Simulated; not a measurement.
# CCSD/def2-TZVPPD run of GaF (SMILES [F][Ga])

Aim: the electronic atomisation energy of GaF at CCSD/def2-TZVPPD, from 3 runs. 

The results are computed with an electronic-structure code.

30 further runs of the same task are left out: 30 set aside as unsound or not needed.

## 1. The molecule

The species is GaF (2 atoms), meant as a singlet with charge 0. SMILES: `[F][Ga]`. Geometry: relaxed at PBE0-D4/def2-TZVP.

Bond lengths: F1–Ga2 1.787 Å.

## 2. A single-point energy at CCSD/def2-TZVPPD

in.yaml

```yaml
crystal:
  periodic: [false, false, false]
  atoms:
    - {symbol: F, position_ang: [0.000000, -0.000000, 0.006300]}
    - {symbol: Ga, position_ang: [-0.000000, 0.000000, 1.792850]}
basis:
  gaussian: {orbitals: def2-TZVPPD.json}
accuracy: high
correlation: {method: ccsd, frozen_orbitals: {F: 1, Ga: 9}}
magnetization: {spin_polarized: false, initial_magnetization: 0}
scf: {omitted_lower_state_checks: [cluster_reference, increment]}
```

The basis set def2-TZVPPD is read from a file made from the Basis Set Exchange's data (not shown).

Run with:

```console
$ dft run in.yaml --threads 1 --pin off --max-ram 3480MiB --events-out events.jsonl --progress --plain --runs-dir runs
```

Standard output:

```text
Warning: RAYON_NUM_THREADS=1 ignored (pool sized by the plan → 1); use --threads N
Functional definition: HF
  name "HF"
  exchange = exact_x
  correlation = 0
these checks for a lower state are left out or cut short: cluster_reference, increment
1230 factors; integrals over basis functions are off by at most 4.6e-9 eV
mean field evaluation 1: about -55040.7892 eV, gradient 3.4e1 eV
mean field evaluation 2: about -55040.8142 eV, gradient 3.4e1 eV
mean field evaluation 4: about -55042.9376 eV, gradient 1.7e0 eV
mean field evaluation 8: about -55042.9556 eV, gradient 3.0e-1 eV
mean field evaluation 16: about -55042.9559 eV, gradient 2.6e-8 eV
mean field -55042.95590749 eV, -2022.7913201446 hartree, gradient 2.7e-8 eV, S^2 0.000000; 0 other end points of the search recorded, 0 dependent functions left out
10 core orbitals not correlated: weight in the atoms' cores, before any rotation towards them, 1.000 or more for the frozen orbitals, at most 0.000 for the correlated occupied ones
reference -55042.95590749 eV, -2022.7913201446 hartree; 10, 10 occupied and 74, 74 virtual orbitals, 1230 factors
second order -12.44407091 eV of doubles, -0.00000000 eV of singles
cycle   1  -11.87504168 eV  change    5.7e-1 eV  update   1.1e-1
cycle   2  -12.28985412 eV  change   -4.1e-1 eV  update   4.0e-2
cycle   3  -12.38528768 eV  change   -9.5e-2 eV  update   2.0e-2
cycle   4  -12.36991079 eV  change    1.5e-2 eV  update   4.8e-3
cycle   5  -12.36616902 eV  change    3.7e-3 eV  update   1.9e-3
cycle   6  -12.36732915 eV  change   -1.2e-3 eV  update   6.6e-4
cycle   7  -12.36735943 eV  change   -3.0e-5 eV  update   2.8e-4
cycle   8  -12.36721824 eV  change    1.4e-4 eV  update   1.0e-4
cycle   9  -12.36722833 eV  change   -1.0e-5 eV  update   2.9e-5
cycle  10  -12.36725325 eV  change   -2.5e-5 eV  update   1.0e-5
cycle  11  -12.36724055 eV  change    1.3e-5 eV  update   3.6e-6
cycle  12  -12.36724159 eV  change   -1.0e-6 eV  update   1.2e-6
cycle  13  -12.36724221 eV  change   -6.2e-7 eV  update   5.0e-7
cycle  14  -12.36724189 eV  change    3.2e-7 eV  update   1.6e-7
cycle  15  -12.36724202 eV  change   -1.3e-7 eV  update   5.9e-8
cycle  16  -12.36724205 eV  change   -2.2e-8 eV  update   2.6e-8
cycle  17  -12.36724164 eV  change    4.1e-7 eV  update   9.0e-8
cycle  18  -12.36724167 eV  change   -3.0e-8 eV  update   3.0e-8
cycle  19  -12.36724164 eV  change    2.7e-8 eV  update   1.2e-8
cycle  20  -12.36724163 eV  change    1.1e-8 eV  update   4.2e-9
cycle  21  -12.36724163 eV  change   8.4e-11 eV  update   1.1e-9
Total energy: -55055.32314912 eV, -2023.2458078917 hartree
Checks for a lower state left out: cluster_reference, increment
```

It took 5.1 s on 1 thread of Arm Neoverse V2, shared host; peak memory 0.38 GiB.

## 3. The F atom, same level

job.yaml

```yaml
crystal:
  periodic: [false, false, false]
  atoms:
    - {symbol: F, position_ang: [0.000000, 0.000000, 0.000000]}
basis:
  gaussian:
    orbitals: def2-TZVPPD.json
magnetization:
  spin_polarized: true
  initial_magnetization: 1
correlation:
  method: ccsd
  frozen_orbitals: {F: 1}
accuracy: high
scf:
  omitted_lower_state_checks: [cluster_reference, increment]
```

The basis set def2-TZVPPD is read from a file made from the Basis Set Exchange's data (not shown).

Run the same way, it converges to -99.62344 Eh (log not shown).

## 4. The Ga atom, same level

input.yaml

```yaml
crystal:
  periodic: [false, false, false]
  atoms:
    - {symbol: Ga, position_ang: [0.000000, 0.000000, 0.000000]}
basis:
  gaussian:
    orbitals: def2-TZVPPD.json
magnetization:
  spin_polarized: true
  initial_magnetization: 1
correlation:
  method: ccsd
  frozen_orbitals: {Ga: 9}
accuracy: high
scf:
  omitted_lower_state_checks: [cluster_reference, increment]
```

The basis set def2-TZVPPD is read from a file made from the Basis Set Exchange's data (not shown).

Run the same way, it converges to -1923.40574 Eh (log not shown).

## 5. Outcome

Level: CCSD/def2-TZVPPD, 10 core orbitals frozen.

```
                                              quantity           value
                                molecule: total energy  -2023.24581 Eh
molecule: correlation energy (10 core orbitals frozen)      -454.5 mEh
                               molecule: T1 diagnostic           0.016
                                  F atom: total energy    -99.62344 Eh
    F atom: correlation energy (1 core orbital frozen)      -211.3 mEh
             F atom: ⟨S²⟩ of the reference determinant           0.754
                                 F atom: T1 diagnostic           0.008
                                 Ga atom: total energy  -1923.40574 Eh
  Ga atom: correlation energy (9 core orbitals frozen)      -182.0 mEh
            Ga atom: ⟨S²⟩ of the reference determinant           0.763
                                Ga atom: T1 diagnostic           0.014
                         electronic atomisation energy        5.895 eV
```

**Reading.** Taking the molecule apart into free atoms costs 5.89 eV (136 kcal/mol), before zero-point energy and without spin-orbit coupling.
